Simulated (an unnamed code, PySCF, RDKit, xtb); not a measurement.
# C2HGeTe: a search for the lowest isomer, part 2 of 2

Only the formula C2HGeTe is given (odd number of electrons). Aim: find the structure of lowest free energy at 298.15 K, then its properties.

xtb, the unnamed code and PySCF; isolated molecules. The steps go on from the part before.

## Step 10: Last filter: a higher level

Single points at CCSD(T)/def2-SVP + MP2/def2-TZVPP - MP2/def2-SVP on the refined geometries decide the order.

c411b, CCSD(T)/def2-SVP:

input.yaml reads:

```yaml
crystal:
  periodic: [false, false, false]
  atoms:
    - {symbol: C, position_ang: [-1.198260, -1.619704, -1.060538]}
    - {symbol: C, position_ang: [-0.526154, -0.614154, -1.242800]}
    - {symbol: Ge, position_ang: [0.597194, 0.890411, -1.744538]}
    - {symbol: Te, position_ang: [0.201116, 2.152418, 0.435987]}
    - {symbol: H, position_ang: [-1.791406, -2.500557, -0.892268]}
basis:
  gaussian: {orbitals: def2-SVP}
correlation: {method: ccsd_t, frozen_orbitals: {H: 0, Te: 4, Ge: 9, C: 1}}
magnetization: {spin_polarized: true, initial_magnetization: 1}
scf: {omitted_lower_state_checks: [cluster_reference]}
```

Started as:

```bash
$ dft run input.yaml --threads 2 --pin off --max-ram 4350MiB --events-out events.jsonl --progress --plain --runs-dir runs
```

Standard output, cut to the lines that bear on the results:

```text
Warning: RAYON_NUM_THREADS=2 ignored (pool sized by the plan → 2); use --threads N
Functional definition: HF
  name "HF"
[...]
992 factors; integrals over basis functions are off by at most 1.2e-3 eV
[...]
mean field -65805.55568558 eV, -2418.3095668374 hartree, gradient 6.1e-6 eV, S^2 0.777736; 11 other end points of the search recorded, 0 dependent functions left out
15 core orbitals not correlated: weight in the atoms' cores, before any rotation towards them, 1.000 or more for the frozen orbitals, at most 0.000 for the correlated occupied ones
reference -65805.55568558 eV, -2418.3095668374 hartree; 20, 19 occupied and 56, 57 virtual orbitals, 992 factors
second order -14.93197569 eV of doubles, -0.00000000 eV of singles
cycle   1  -14.78046575 eV  change    1.5e-1 eV  update   1.3e-1
[...]
cycle  15  -15.48404130 eV  change    1.9e-5 eV  update   1.1e-5
perturbative correction -0.68280602 eV, -0.0250926586 hartree
Total energy: -65821.72253290 eV, -2418.9036875182 hartree
Checks for a lower state left out: cluster_reference
```

It took 20 s on 2 threads of Intel Xeon 6975P-C (Granite Rapids), shared host; peak memory 0.73 GiB.

## Step 11: c411b at MP2/def2-TZVPP

input.yaml reads:

```yaml
crystal:
  periodic: [false, false, false]
  atoms:
    - symbol: C
      position_ang: [-1.198260, -1.619704, -1.060538]
    - symbol: C
      position_ang: [-0.526154, -0.614154, -1.242800]
    - symbol: Ge
      position_ang: [0.597194, 0.890411, -1.744538]
    - symbol: Te
      position_ang: [0.201116, 2.152418, 0.435987]
    - symbol: H
      position_ang: [-1.791406, -2.500557, -0.892268]
basis:
  gaussian: {orbitals: def2-TZVPP}
total_charge: 0
magnetization: {spin_polarized: true, initial_magnetization: 1}
correlation: {method: mp2, frozen_orbitals: {H: 0, Te: 4, Ge: 9, C: 1}}
```

Started as:

```bash
$ dft run input.yaml --threads 2 --pin off --max-ram 4350MiB --events-out events.jsonl --progress --plain --runs-dir runs
```

Standard output, cut to the lines that bear on the results:

```text
Warning: RAYON_NUM_THREADS=2 ignored (pool sized by the plan → 2); use --threads N
[... 2 set-up lines as earlier in the session ...]
[...]
1270 factors; integrals over basis functions are off by at most 9.7e-4 eV
[...]
mean field -65815.39978098 eV, -2418.6713306708 hartree, gradient 1.6e-6 eV, S^2 0.774914; 10 other end points of the search recorded, 0 dependent functions left out
15 core orbitals not correlated: weight in the atoms' cores, before any rotation towards them, 1.000 or more for the frozen orbitals, at most 0.000 for the correlated occupied ones
reference -65815.39978098 eV, -2418.6713306708 hartree; 20, 19 occupied and 139, 140 virtual orbitals, 1270 factors
second order -26.06943717 eV of doubles, -0.00000000 eV of singles
Total energy: -65841.46921815 eV, -2419.6293648163 hartree
```

It took 21 s on 2 threads of Intel Xeon 6975P-C (Granite Rapids), shared host.

## Step 12: c672b at CCSD(T)/def2-SVP

input.yaml reads:

```yaml
crystal:
  periodic: [false, false, false]
  atoms:
    - {symbol: C, position_ang: [-1.302638, -0.390399, -1.111401]}
    - {symbol: C, position_ang: [-0.013370, -0.337088, -0.731447]}
    - {symbol: Ge, position_ang: [-0.367428, -1.564595, -2.296452]}
    - {symbol: Te, position_ang: [1.448359, 0.367598, 0.475211]}
    - {symbol: H, position_ang: [-2.220451, 0.090129, -0.757496]}
basis:
  gaussian:
    orbitals: def2-SVP
magnetization:
  spin_polarized: true
  initial_magnetization: 1
correlation:
  method: ccsd_t
  frozen_orbitals: {H: 0, Te: 4, Ge: 9, C: 1}
scf:
  omitted_lower_state_checks: [cluster_reference]
```

Started as:

```bash
$ dft run input.yaml --threads 2 --pin off --max-ram 4350MiB --events-out events.jsonl --progress --plain --runs-dir runs
```

Standard output, cut to the lines that bear on the results:

```text
Warning: RAYON_NUM_THREADS=2 ignored (pool sized by the plan → 2); use --threads N
[... 2 set-up lines as earlier in the session ...]
[...]
993 factors; integrals over basis functions are off by at most 1.2e-3 eV
[...]
mean field -65804.64828607 eV, -2418.2762205204 hartree, gradient 3.7e-6 eV, S^2 0.762516; 8 other end points of the search recorded, 0 dependent functions left out
15 core orbitals not correlated: weight in the atoms' cores, before any rotation towards them, 1.000 or more for the frozen orbitals, at most 0.000 for the correlated occupied ones
reference -65804.64828607 eV, -2418.2762205204 hartree; 20, 19 occupied and 56, 57 virtual orbitals, 993 factors
second order -15.32730763 eV of doubles, -0.00000000 eV of singles
cycle   1  -15.01402435 eV  change    3.1e-1 eV  update   1.2e-1
[...]
cycle  12  -15.69637138 eV  change    2.9e-5 eV  update   3.8e-5
perturbative correction -0.73380958 eV, -0.0269670046 hartree
Total energy: -65821.07846703 eV, -2418.8800185340 hartree
Checks for a lower state left out: cluster_reference
```

It took 17 s on 2 threads of Intel Xeon 6975P-C (Granite Rapids), shared host; peak memory 0.72 GiB.

## Step 13: Putting it together

Energies in kcal/mol from c411b; G adds the thermal terms to the CCSD(T)/def2-SVP + MP2/def2-TZVPP - MP2/def2-SVP energy. The columns left of the relaxed level are at the tight-binding geometries.

```csv
label,SMILES,spin,GFN2-xTB,HF/STO-3G,r2SCAN-D4/def2-SVP,B3LYP-D3(BJ)/def2-SVP,HF/def2-SVP,MP2/def2-SVP,CCSD(T)/def2-SVP + MP2/def2-TZVPP - MP2/def2-SVP,G,share at equilibrium,T1
c411b,[CH][C][Ge][Te] ‡,doublet,0.0,0.0,0.0,0.0,0.0,0.0,0.0,0.0,100.0 %,0.020
c672b,[Te][C]1[CH][Ge]1 ‡,doublet,21.0,14.9,7.6,10.8,20.9,11.8,12.4,13.3,< 0.1 %,0.017
c361a,[CH][C][Te][Ge] ‡,doublet,17.6,25.0,17.9,16.8,19.4,16.9,14.4,14.6,< 0.1 %,0.018
```

‡ marks the bonded skeleton alone, with all bonds drawn single: no Lewis structure was assigned that passes a check against the bond lengths.

Lowest found: c411b, `[CH][C][Ge][Te]` ‡, a doublet of point group Cs. Bond lengths: C1–C2 1.223 Å, C2–Ge3 1.944 Å, Ge3–Te4 2.550 Å, C1–H5 1.075 Å. Angles: C1–C2–Ge3 173.0°, C2–Ge3–Te4 94.2°, C2–C1–H5 179.5°.

```xyz
5

C    -1.1983   -1.6197   -1.0605
C    -0.5262   -0.6142   -1.2428
Ge    0.5972    0.8904   -1.7445
Te    0.2011    2.1524    0.4360
H    -1.7914   -2.5006   -0.8923
```

‡ marks the bonded skeleton alone, with all bonds drawn single: no Lewis structure was assigned that passes a check against the bond lengths.

## Step 14: Density, orbitals and dipole (PBE0/def2-TZVPD)

input.yaml reads:

```yaml
basis:
  gaussian: {orbitals: def2-TZVPD}
crystal:
  periodic: [false, false, false]
  atoms:
    - {symbol: C, position_ang: [-1.198260, -1.619704, -1.060538]}
    - {symbol: C, position_ang: [-0.526154, -0.614154, -1.242800]}
    - {symbol: Ge, position_ang: [0.597194, 0.890411, -1.744538]}
    - {symbol: Te, position_ang: [0.201116, 2.152418, 0.435987]}
    - {symbol: H, position_ang: [-1.791406, -2.500557, -0.892268]}
magnetization: {spin_polarized: true, initial_magnetization: 1}
hamiltonian: {xc: pbe0}
output: {forces: true, orbitals: {seedname: orbitals}}
```

Started as:

```bash
$ dft run input.yaml --threads 2 --pin off --max-ram 4350MiB --events-out events.jsonl --progress --plain --runs-dir runs
```

Standard output, cut to the lines that bear on the results:

```text
Warning: RAYON_NUM_THREADS=2 ignored (pool sized by the plan → 2); use --threads N
Functional definition: PBE0
  name "PBE0"
[...]
1302 factors; their error is unknown
[...]
mean field -65891.21288839 eV, -2421.4574109802 hartree, gradient 2.7e-5 eV, S^2 0.758822; 4 other end points of the search recorded, 0 dependent functions left out
[...]
reference -65891.21291999 eV, -2421.4574121415 hartree; 35, 34 occupied and 161, 162 virtual orbitals, 1302 factors
Total energy: -65891.21291999 eV, -2421.4574121415 hartree
Atom 0 at    -1.198260    -1.619704    -1.060538 Å, force     0.425617     0.621847    -0.131837 eV/Å
Atom 1 at    -0.526154    -0.614154    -1.242800 Å, force    -0.495195    -0.711860     0.166488 eV/Å
Atom 2 at     0.597194     0.890411    -1.744538 Å, force    -0.149550     0.003725     0.294895 eV/Å
Atom 3 at     0.201116     2.152418     0.435987 Å, force     0.038716    -0.182315    -0.279038 eV/Å
Atom 4 at    -1.791406    -2.500557    -0.892268 Å, force     0.180410     0.268603    -0.050508 eV/Å
Dipole moment:    -0.047414    -0.111786    -0.032812 e Å
```

It took 19 s on 2 threads of Intel Xeon 6975P-C (Granite Rapids), shared host; peak memory 1.1 GiB.

## Step 15: Frequencies after a tight-binding relaxation (GFN2-xTB)

start.xyz reads:

```xyz
5
c411b
C     -1.198260    -1.619704    -1.060538
C     -0.526154    -0.614154    -1.242800
Ge     0.597194     0.890411    -1.744538
Te     0.201116     2.152418     0.435987
H     -1.791406    -2.500557    -0.892268
```

Started as:

```bash
$ xtb start.xyz --gfn 2 --ohess tight --uhf 1
```

Standard output, cut to the lines that bear on the results:

```text
* xtb version 6.7.1
[...]
          :  # basis functions                  29          :
[...]
          :  # electrons                        19          :
[...]
          :  Hamiltonian                  GFN2-xTB          :
[...]
          :  net charge                          0          :
          :  unpaired electrons                  1          :
[...]
   *** convergence criteria satisfied after 38 iterations ***
[...]
   *** GEOMETRY OPTIMIZATION CONVERGED AFTER 11 ITERATIONS ***
[...]
   *** convergence criteria satisfied after 3 iterations ***
[...]
         ::                     SUMMARY                     ::
         :::::::::::::::::::::::::::::::::::::::::::::::::::::
         :: total energy              -9.728971883697 Eh    ::
         :: gradient norm              0.000335342106 Eh/a0 ::
         :: HOMO-LUMO gap              2.014937663765 eV    ::
         ::.................................................::
         :: SCC energy                -9.869125364917 Eh    ::
         :: -> isotropic ES           -0.005966039263 Eh    ::
         :: -> anisotropic ES          0.000821667170 Eh    ::
         :: -> anisotropic XC          0.005336653999 Eh    ::
         :: -> dispersion             -0.004148602279 Eh    ::
         :: repulsion energy           0.140153481220 Eh    ::
         :: add. restraining           0.000000000000 Eh    ::
         :: total charge               0.000000000013 e     ::
         :::::::::::::::::::::::::::::::::::::::::::::::::::::
[...]
        10        1.0000           -0.3315899              -9.0230 (HOMO)
        11                         -0.2575430              -7.0081 (LUMO)
[...]
     #   Z          covCN         q      C6AA      α(0)
     1   6 C        1.909    -0.088    33.534     9.352
     2   6 C        1.880    -0.133    34.855     9.535
     3  32 Ge       1.836     0.188   252.028    33.170
     4  52 Te       0.955    -0.021   430.241    38.656
     5   1 H        0.928     0.054     2.271     2.357
[...]
          | TOTAL ENERGY               -9.728971883631 Eh   |
          | TOTAL ENTHALPY             -9.704220919621 Eh   |
          | TOTAL FREE ENERGY          -9.743368504652 Eh   |
          | GRADIENT NORM               0.000335359147 Eh/α |
[...]
```

## Step 16: Electronic excitations (TD-PBE0/def2-SVPD)

geometry.xyz reads:

```xyz
5
C2HGeTe
C     -1.198260    -1.619704    -1.060538
C     -0.526154    -0.614154    -1.242800
Ge     0.597194     0.890411    -1.744538
Te     0.201116     2.152418     0.435987
H     -1.791406    -2.500557    -0.892268
```

run.py reads:

```python
# C#[C][Ge]=[Te]
from pyscf import gto, dft, tdscf

molecule = gto.Mole()
molecule.atom = 'geometry.xyz'
molecule.max_memory = 3100
molecule.ecp = {'Te': 'def2-svp'}
molecule.charge = 0
molecule.verbose = 3
molecule.spin = 1
molecule.basis = 'def2-svpd'
molecule.build()

calc0 = dft.UKS(molecule, xc='pbe0')
calc0 = calc0.density_fit(auxbasis='def2-universal-jkfit')
calc0.grids.level = 2
calc0.max_cycle = 100
calc0.kernel()
if not calc0.converged:
    calc0 = calc0.newton().run(calc0.mo_coeff, calc0.mo_occ)

energy = calc0.e_tot
print('E(%s) = %.9f' % ('PBE0', energy))

td = calc0.TDA()
td.nstates = 5
td.kernel()
td.analyze()
roots = td.e * 27.211386
osc = td.oscillator_strength()
print('state   eV      nm      f')
for i, (w, f) in enumerate(zip(roots, osc), 1):
    print('%3d %9.4f %8.1f %9.5f' % (i, w, 1239.842 / w, f))
```

Started as:

```bash
$ OMP_NUM_THREADS=2 python run.py
```

Standard output:

```text
WARN: HOMO -0.582291669824557 >= LUMO -0.582291669824557

WARN: HOMO -0.157613482307454 >= LUMO -0.157315475848022

converged SCF energy = -2421.10611256101  <S^2> = 0.75864764  2S+1 = 2.008629
E(PBE0) = -2421.106112561
Excitation energies (eV)
[0.76707732 1.22282516 2.06419481 2.28961759 2.83991128]

** Excitation energies and oscillator strengths **
state   eV      nm      f
  1    0.7671   1616.3   0.00003
  2    1.2228   1013.9   0.00166
  3    2.0642    600.6   0.00001
  4    2.2896    541.5   0.00292
  5    2.8399    436.6   0.00521
```

The roots found:

| excited state | energy (eV) | strength |
| --- | --- | --- |
| 1 | 0.767 | 0.0000 |
| 2 | 1.223 | 0.0017 |
| 3 | 2.064 | 0.0000 |
| 4 | 2.290 | 0.0029 |
| 5 | 2.840 | 0.0052 |

## Step 17: The cation at the same geometry (PBE0/def2-TZVPD)

Edit input.yaml of step 14 so:

```diff
@@ -1,3 +1 @@
-basis:
-  gaussian: {orbitals: def2-TZVPD}
 crystal:
@@ -10,4 +8,5 @@
     - {symbol: H, position_ang: [-1.791406, -2.500557, -0.892268]}
-magnetization: {spin_polarized: true, initial_magnetization: 1}
+basis:
+  gaussian: {orbitals: def2-TZVPD}
+total_charge: 1
 hamiltonian: {xc: pbe0}
-output: {forces: true, orbitals: {seedname: orbitals}}
```

Started as:

```bash
$ dft run input.yaml --threads 2 --pin off --max-ram 4350MiB --events-out events.jsonl --progress --plain --runs-dir runs
```

Standard output:

```text
Warning: RAYON_NUM_THREADS=2 ignored (pool sized by the plan → 2); use --threads N
[... 2 set-up lines as earlier in the session ...]
  parameter a = 0.25
  parameter kappa = 0.804
  parameter beta = 0.06672455060314922
  exchange = (1 - a)*pbe_x(kappa = kappa, mu = beta*pi^2/3) + a*exact_x
  correlation = pbe_c(beta = beta)
1302 factors; their error is unknown
mean field evaluation 1: about -65847.5002 eV, gradient 1.1e2 eV
mean field evaluation 2: about -65549.9844 eV, gradient 2.1e2 eV
mean field evaluation 4: about -65879.0959 eV, gradient 3.5e1 eV
mean field evaluation 8: about -65881.7300 eV, gradient 1.1e0 eV
mean field evaluation 16: about -65882.1252 eV, gradient 5.9e-3 eV
mean field evaluation 32: about -65882.0617 eV, gradient 3.2e0 eV
mean field -65882.12517667 eV, -2421.1234437341 hartree, gradient 3.5e-5 eV, S^2 0.000000; 4 other end points of the search recorded, 0 dependent functions left out
reference -65882.12520422 eV, -2421.1234447468 hartree; 34, 34 occupied and 162, 162 virtual orbitals, 1302 factors
Total energy: -65882.12520422 eV, -2421.1234447468 hartree
```

Run time: 4.8 s. Hardware: 2 threads of Intel Xeon 6975P-C (Granite Rapids), shared host.

Difference from the parent: 9.09 eV. Only this spin of the product was run; a higher spin can lie lower.

## Step 18: The anion at the same geometry (PBE0/def2-TZVPD)

input.yaml reads:

```yaml
basis:
  gaussian:
    orbitals: def2-TZVPD
crystal:
  periodic: [false, false, false]
  atoms:
    - symbol: C
      position_ang: [-1.198260, -1.619704, -1.060538]
    - symbol: C
      position_ang: [-0.526154, -0.614154, -1.242800]
    - symbol: Ge
      position_ang: [0.597194, 0.890411, -1.744538]
    - symbol: Te
      position_ang: [0.201116, 2.152418, 0.435987]
    - symbol: H
      position_ang: [-1.791406, -2.500557, -0.892268]
total_charge: -1
hamiltonian:
  xc: pbe0
scf:
  lower_state_search: "off"
```

Started as:

```bash
$ dft run input.yaml --threads 2 --pin off --max-ram 4350MiB --events-out events.jsonl --progress --plain --runs-dir runs
```

Standard output, cut to the lines that bear on the results:

```text
Warning: RAYON_NUM_THREADS=2 ignored (pool sized by the plan → 2); use --threads N
[... 2 set-up lines as earlier in the session ...]
[...]
1302 factors; their error is unknown
[...]
mean field -65893.68120375 eV, -2421.5481198966 hartree, gradient 2.7e-6 eV, S^2 0.000000; 0 other end points of the search recorded, 0 dependent functions left out
reference -65893.68124315 eV, -2421.5481213443 hartree; 35, 35 occupied and 161, 161 virtual orbitals, 1302 factors
Total energy: -65893.68124315 eV, -2421.5481213443 hartree
Checks for a lower state left out: stability, starts, cluster_reference, orbital_swaps, neighbouring_geometries, increment
```

Wall time 1.6 s (2 threads of Intel Xeon 6975P-C (Granite Rapids), shared host).

Parent less the species with the added electron: 2.47 eV.

## Step 19: The quartet at the same geometry (PBE0/def2-TZVPD)

input.yaml reads:

```yaml
basis:
  gaussian: {orbitals: def2-TZVPD}
crystal:
  periodic: [false, false, false]
  atoms:
    - {symbol: C, position_ang: [-1.198260, -1.619704, -1.060538]}
    - {symbol: C, position_ang: [-0.526154, -0.614154, -1.242800]}
    - {symbol: Ge, position_ang: [0.597194, 0.890411, -1.744538]}
    - {symbol: Te, position_ang: [0.201116, 2.152418, 0.435987]}
    - {symbol: H, position_ang: [-1.791406, -2.500557, -0.892268]}
magnetization: {spin_polarized: true, initial_magnetization: 3}
hamiltonian: {xc: pbe0}
```

Started as:

```bash
$ dft run input.yaml --threads 2 --pin off --max-ram 4350MiB --events-out events.jsonl --progress --plain --runs-dir runs
```

Standard output, cut to the lines that bear on the results:

```text
Warning: RAYON_NUM_THREADS=2 ignored (pool sized by the plan → 2); use --threads N
[... 7 set-up lines as earlier in the session ...]
1302 factors; their error is unknown
mean field evaluation 1: about -65873.3223 eV, gradient 5.0e1 eV
mean field evaluation 2: about -65688.0955 eV, gradient 1.3e2 eV
mean field evaluation 4: about -65887.8858 eV, gradient 1.3e1 eV
mean field evaluation 8: about -65888.7900 eV, gradient 5.4e-1 eV
mean field evaluation 16: about -65889.1969 eV, gradient 6.6e-2 eV
mean field evaluation 32: about -65889.1047 eV, gradient 4.4e0 eV
mean field evaluation 64: about -65889.2420 eV, gradient 1.3e0 eV
mean field -65889.25681772 eV, -2421.3855267089 hartree, gradient 5.2e-6 eV, S^2 3.770744; 5 other end points of the search recorded, 0 dependent functions left out
reference -65889.25685038 eV, -2421.3855279092 hartree; 36, 33 occupied and 160, 163 virtual orbitals, 1302 factors
Total energy: -65889.25685038 eV, -2421.3855279092 hartree
```

It took 50 s on 2 threads of Intel Xeon 6975P-C (Granite Rapids), shared host; peak memory 1.1 GiB.

It lies 1.96 eV above the doublet.

## Step 20: Results

This closing draws on all 2 parts.

```
                                                        quantity                                                                               value
                                          lowest structure found                                                      [CH][C][Ge][Te] ‡, doublet, Cs
                                                   next finalist                             [Te][C]1[CH][Ge]1 ‡, doublet, 13.3 kcal/mol higher in G
                       share at equilibrium, among the finalists                                                                             100.0 %
                                                          funnel  70 starts, 28 minima at GFN2-xTB, 6 screening runs, 1 rescued, 4 relaxed, 3 ranked
harmonic wavenumbers, lowest and highest (B3LYP-D3(BJ)/def2-SVP)                                                                    57 and 3450 cm⁻¹
                             rotational constants, same geometry                                                       0.1465, 0.03931, 0.03099 cm⁻¹
                                 dipole moment (PBE0/def2-TZVPD)                                                                              0.60 D
            HOMO energy (highest over α and β) (PBE0/def2-TZVPD)                                                                            -6.77 eV
             LUMO energy (lowest over α and β) (PBE0/def2-TZVPD)                                                                            -4.09 eV
                           lowest excitation (TD-PBE0/def2-SVPD)                                                                 0.77 eV (f = 0.000)
              vertical ionisation energy (to the singlet cation)                                                                             9.09 eV
                                      vertical electron affinity                                                                             2.47 eV
                                   vertical quartet less doublet                                                                            +1.96 eV
```

What this shows: The lowest structure found is `[CH][C][Ge][Te]` ‡. The margin of 13.3 kcal/mol over the next finalist is beyond the usual error of the last level; it says nothing of structures that weren't ranked. GFN2-xTB, HF/STO-3G, r2SCAN-D4/def2-SVP, B3LYP-D3(BJ)/def2-SVP, HF/def2-SVP and MP2/def2-SVP already put its bonding pattern lowest among the structures in one piece. Spin-orbit coupling, which matters for elements this heavy, is left out. The search is not exhaustive (a finite list of starts, one conformer a finalist), so a lower isomer can't be ruled out.

‡ marks the bonded skeleton alone, with all bonds drawn single: no Lewis structure was assigned that passes a check against the bond lengths.
